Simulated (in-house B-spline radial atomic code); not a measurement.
# Nd⁴⁶⁺: a test of the number of DIIS vectors

How far can the number of DIIS vectors be changed before the Nd⁴⁶⁺ run goes wrong?

The numbers are computed with in-house B-spline radial atomic code version 1 (non-relativistic RPBE, spin-polarised, spherical fractional occupations, point nucleus, basis-set limit), except any that are marked as measured or tabulated.

## Step 1: What is computed

```
element       : neodymium (Z = 60)
charge        : +46
electrons     : 14
configuration : [Ne] 3s2 3p2
Hamiltonian   : non-relativistic
nucleus       : point
```

The outer shells:

[Ne] 3s2 3p2
```
[Ne] core
3s [↑↓]
3p [↑ ][↑ ][  ]
```

Where spins are not typed, each open shell is filled with up spins first.

A run counts as converged when the orbital gradient is under the tolerance times 60 hartree (or under the basis's noise floor) and the energy moved by less than 1e-8 hartree times the root of its size. Energy differences under 2e-05 hartree are noise.

## Step 2: Reference run with standard settings

Input settings:

```ini
Z = 60
electrons = 14.0
configuration = [Ne] 3s2 3p2
hamiltonian = nr
method = rpbe,pbe
spin_polarised = True
knot_spacing = 0.22
spline_order = 8
gauss_points = 12
box_radius = 1.28
max_iterations = 70
damping = 0.5
damped_steps = 3
diis_vectors = 10
tolerance = 1e-08
start = Thomas-Fermi
```

Command:

```
$ python run_scf.py task.json out
```

One command runs all members of the session, one after another, from task.json.

From the run's result record (rounded, not every field):

```text
{
  "status": "converged",
  "scf [iteration, energy, orbital gradient]": [
    [1, -7228.66800652, 9.04],
    [2, -7265.41827616, 0.613],
    [3, -7265.57482513, 0.284],
    [4, -7265.60861671, 0.132],
    [5, -7265.61782733, 0.00959],
    [6, -7265.6178774, 7.1e-06],
    [7, -7265.6178774, 1.43e-07]
  ],
  "energy [hartree]": {"total": -7265.6178774, "kinetic": 7265.02642658, "nuclear": -15234.2802631, "coulomb": 817.247527591, "xc": -113.61156844},
  "orbitals [hartree, bohr; first row names the columns]": [
    ["name", "occ", "eps", "<r>"],
    ["1s up", 1.0, -1623.9391, 0.025289],
    ["1s down", 1.0, -1623.7423, 0.025287],
    ["2s up", 1.0, -343.7712, 0.10647],
    ["2s down", 1.0, -343.62427, 0.10641],
    ["2p up", 3.0, -332.92243, 0.090303],
    ["2p down", 3.0, -332.70635, 0.09029],
    ["3s up", 1.0, -139.56076, 0.25286],
    ["3s down", 1.0, -138.77765, 0.25331],
    ["3p up", 2.0, -135.55573, 0.23971]
  ],
  "sum_r [bohr^k]": {"-1": 253.9047, "1": 1.790814, "2": 0.3650392},
  "density_at_nucleus [bohr^-3]": 154004.4,
  "spin_density_at_nucleus [bohr^-3]": -3.9591,
  "mass_velocity [hartree]": -1061.878,
  "darwin [hartree]": 772.9208
}
```

Wall time 0.17 s (1 thread, shared host).

## Step 3: Number of DIIS vectors 0

The settings differ from step 2 so:

```diff
@@ -13,3 +13,3 @@
 damped_steps = 3
-diis_vectors = 10
+diis_vectors = 0
 tolerance = 1e-08
```

From the record:

```text
{
  "status": "converged",
  "scf [iteration, energy, orbital gradient]": [
    [1, -7228.66800652, 9.04],
    [2, -7265.41827616, 0.613],
    [3, -7265.57482513, 0.284],
    [4, -7265.60861671, 0.132],
    [5, -7265.6158879, 0.0611],
    [6, -7265.61745023, 0.0283],
    [7, -7265.6177857, 0.0131],
    [8, -7265.61785772, 0.0061],
    [9, -7265.61787317, 0.00283],
    [10, -7265.61787649, 0.00131],
    [11, -7265.6178772, 0.000609],
    [12, -7265.61787736, 0.000283],
    [13, -7265.61787739, 0.000131],
    [14, -7265.61787739, 6.1e-05],
    [15, -7265.6178774, 2.83e-05],
    [16, -7265.6178774, 1.31e-05],
    [17, -7265.6178774, 6.11e-06],
    [18, -7265.6178774, 2.84e-06],
    [19, -7265.6178774, 1.32e-06],
    [20, -7265.6178774, 6.12e-07],
    [21, -7265.6178774, 2.85e-07]
  ],
  "energy [hartree]": {"total": -7265.6178774, "kinetic": 7265.02645942, "nuclear": -15234.2802987, "coulomb": 817.247530712, "xc": -113.611568794},
  "orbitals [hartree, bohr; first row names the columns]": [
    ["name", "occ", "eps", "<r>"],
    ["1s up", 1.0, -1623.9391, 0.025289],
    ["1s down", 1.0, -1623.7423, 0.025287],
    ["2s up", 1.0, -343.7712, 0.10647],
    ["2s down", 1.0, -343.62427, 0.10641],
    ["2p up", 3.0, -332.92243, 0.090303],
    ["2p down", 3.0, -332.70635, 0.09029],
    ["3s up", 1.0, -139.56076, 0.25286],
    ["3s down", 1.0, -138.77765, 0.25331],
    ["3p up", 2.0, -135.55573, 0.23971]
  ],
  "sum_r [bohr^k]": {"-1": 253.9047, "1": 1.790814, "2": 0.3650392},
  "energy_minus_base [hartree]": 4.72937245e-11
}
```

Run time: 0.09 s. Hardware: 1 thread, shared host.

energy_minus_base is the energy less that of the reference run.

## Step 4: Number of DIIS vectors 1

The settings differ from step 3 so:

```diff
@@ -13,3 +13,3 @@
 damped_steps = 3
-diis_vectors = 0
+diis_vectors = 1
 tolerance = 1e-08
```

From the record:

```text
{
  "status": "converged",
  "scf [iteration, energy, orbital gradient]": [
    [1, -7228.66800652, 9.04],
    [2, -7265.41827616, 0.613],
    [3, -7265.57482513, 0.284],
    [4, -7265.60861671, 0.132],
    [5, -7265.61782733, 0.00959],
    [6, -7265.61787712, 0.000703],
    [7, -7265.61787739, 5.17e-05],
    [8, -7265.6178774, 3.81e-06],
    [9, -7265.6178774, 2.8e-07]
  ],
  "energy [hartree]": {"total": -7265.6178774, "kinetic": 7265.02640475, "nuclear": -15234.2802398, "coulomb": 817.247525854, "xc": -113.611568228},
  "orbitals [hartree, bohr; first row names the columns]": [
    ["name", "occ", "eps", "<r>"],
    ["1s up", 1.0, -1623.9391, 0.025289],
    ["1s down", 1.0, -1623.7423, 0.025287],
    ["2s up", 1.0, -343.7712, 0.10647],
    ["2s down", 1.0, -343.62427, 0.10641],
    ["2p up", 3.0, -332.92243, 0.090303],
    ["2p down", 3.0, -332.70635, 0.09029],
    ["3s up", 1.0, -139.56076, 0.25286],
    ["3s down", 1.0, -138.77765, 0.25331],
    ["3p up", 2.0, -135.55573, 0.23971]
  ],
  "sum_r [bohr^k]": {"-1": 253.9047, "1": 1.790814, "2": 0.3650392},
  "energy_minus_base [hartree]": 4.72937245e-11
}
```

Wall time 0.05 s (1 thread, shared host).

## Step 5: Number of DIIS vectors 2

The settings differ from step 4 so:

```diff
@@ -13,3 +13,3 @@
 damped_steps = 3
-diis_vectors = 1
+diis_vectors = 2
 tolerance = 1e-08
```

From the record:

```text
{
  "status": "converged",
  "scf [iteration, energy, orbital gradient]": [
    [1, -7228.66800652, 9.04],
    [2, -7265.41827616, 0.613],
    [3, -7265.57482513, 0.284],
    [4, -7265.60861671, 0.132],
    [5, -7265.61782733, 0.00959],
    [6, -7265.6178774, 7.1e-06],
    [7, -7265.6178774, 1.42e-07]
  ],
  "energy [hartree]": {"total": -7265.6178774, "kinetic": 7265.02642663, "nuclear": -15234.2802632, "coulomb": 817.247527598, "xc": -113.611568441},
  "orbitals [hartree, bohr; first row names the columns]": [
    ["name", "occ", "eps", "<r>"],
    ["1s up", 1.0, -1623.9391, 0.025289],
    ["1s down", 1.0, -1623.7423, 0.025287],
    ["2s up", 1.0, -343.7712, 0.10647],
    ["2s down", 1.0, -343.62427, 0.10641],
    ["2p up", 3.0, -332.92243, 0.090303],
    ["2p down", 3.0, -332.70635, 0.09029],
    ["3s up", 1.0, -139.56076, 0.25286],
    ["3s down", 1.0, -138.77765, 0.25331],
    ["3p up", 2.0, -135.55573, 0.23971]
  ],
  "sum_r [bohr^k]": {"-1": 253.9047, "1": 1.790814, "2": 0.3650392},
  "energy_minus_base [hartree]": 5.00222086e-11
}
```

It took 0.04 s on 1 thread, shared host.

## Step 6: Number of DIIS vectors 4

The settings differ from step 5 so:

```diff
@@ -13,3 +13,3 @@
 damped_steps = 3
-diis_vectors = 2
+diis_vectors = 4
 tolerance = 1e-08
```

From the record:

```text
{
  "status": "converged",
  "scf [iteration, energy, orbital gradient]": [
    [1, -7228.66800652, 9.04],
    [2, -7265.41827616, 0.613],
    [3, -7265.57482513, 0.284],
    [4, -7265.60861671, 0.132],
    [5, -7265.61782733, 0.00959],
    [6, -7265.6178774, 7.1e-06],
    [7, -7265.6178774, 1.43e-07]
  ],
  "energy [hartree]": {"total": -7265.6178774, "kinetic": 7265.02642658, "nuclear": -15234.2802631, "coulomb": 817.247527591, "xc": -113.61156844},
  "orbitals [hartree, bohr; first row names the columns]": [
    ["name", "occ", "eps", "<r>"],
    ["1s up", 1.0, -1623.9391, 0.025289],
    ["1s down", 1.0, -1623.7423, 0.025287],
    ["2s up", 1.0, -343.7712, 0.10647],
    ["2s down", 1.0, -343.62427, 0.10641],
    ["2p up", 3.0, -332.92243, 0.090303],
    ["2p down", 3.0, -332.70635, 0.09029],
    ["3s up", 1.0, -139.56076, 0.25286],
    ["3s down", 1.0, -138.77765, 0.25331],
    ["3p up", 2.0, -135.55573, 0.23971]
  ],
  "sum_r [bohr^k]": {"-1": 253.9047, "1": 1.790814, "2": 0.3650392},
  "energy_minus_base [hartree]": 4.72937245e-11
}
```

Run time: 0.04 s. Hardware: 1 thread, shared host.

## Step 7: Number of DIIS vectors 20

The settings differ from step 6 so:

```diff
@@ -13,3 +13,3 @@
 damped_steps = 3
-diis_vectors = 4
+diis_vectors = 20
 tolerance = 1e-08
```

From the record:

```text
{
  "status": "converged",
  "scf [iteration, energy, orbital gradient]": [
    [1, -7228.66800652, 9.04],
    [2, -7265.41827616, 0.613],
    [3, -7265.57482513, 0.284],
    [4, -7265.60861671, 0.132],
    [5, -7265.61782733, 0.00959],
    [6, -7265.6178774, 7.1e-06],
    [7, -7265.6178774, 1.43e-07]
  ],
  "energy [hartree]": {"total": -7265.6178774, "kinetic": 7265.02642658, "nuclear": -15234.2802631, "coulomb": 817.247527591, "xc": -113.61156844},
  "orbitals [hartree, bohr; first row names the columns]": [
    ["name", "occ", "eps", "<r>"],
    ["1s up", 1.0, -1623.9391, 0.025289],
    ["1s down", 1.0, -1623.7423, 0.025287],
    ["2s up", 1.0, -343.7712, 0.10647],
    ["2s down", 1.0, -343.62427, 0.10641],
    ["2p up", 3.0, -332.92243, 0.090303],
    ["2p down", 3.0, -332.70635, 0.09029],
    ["3s up", 1.0, -139.56076, 0.25286],
    ["3s down", 1.0, -138.77765, 0.25331],
    ["3p up", 2.0, -135.55573, 0.23971]
  ],
  "sum_r [bohr^k]": {"-1": 253.9047, "1": 1.790814, "2": 0.3650392},
  "energy_minus_base [hartree]": 4.72937245e-11
}
```

Run time: 0.04 s. Hardware: 1 thread, shared host.

## Step 8: Results

| run | outcome | iterations | energy less the reference (hartree) |
| --- | --- | --- | --- |
| reference | converged | 7 | 0 |
| number of DIIS vectors 0 | converged | 21 | below noise |
| number of DIIS vectors 1 | converged | 9 | below noise |
| number of DIIS vectors 2 | converged | 7 | below noise |
| number of DIIS vectors 4 | converged | 7 | below noise |
| number of DIIS vectors 20 | converged | 7 | below noise |

What this shows: Of 5 changed inputs, 5 gave the reference energy within 2e-05 hartree. Among the runs that reach the reference energy the iterations number 7 to 21, against 7: this setting changes the number of steps, not the answer. No value tried here spoils the result.
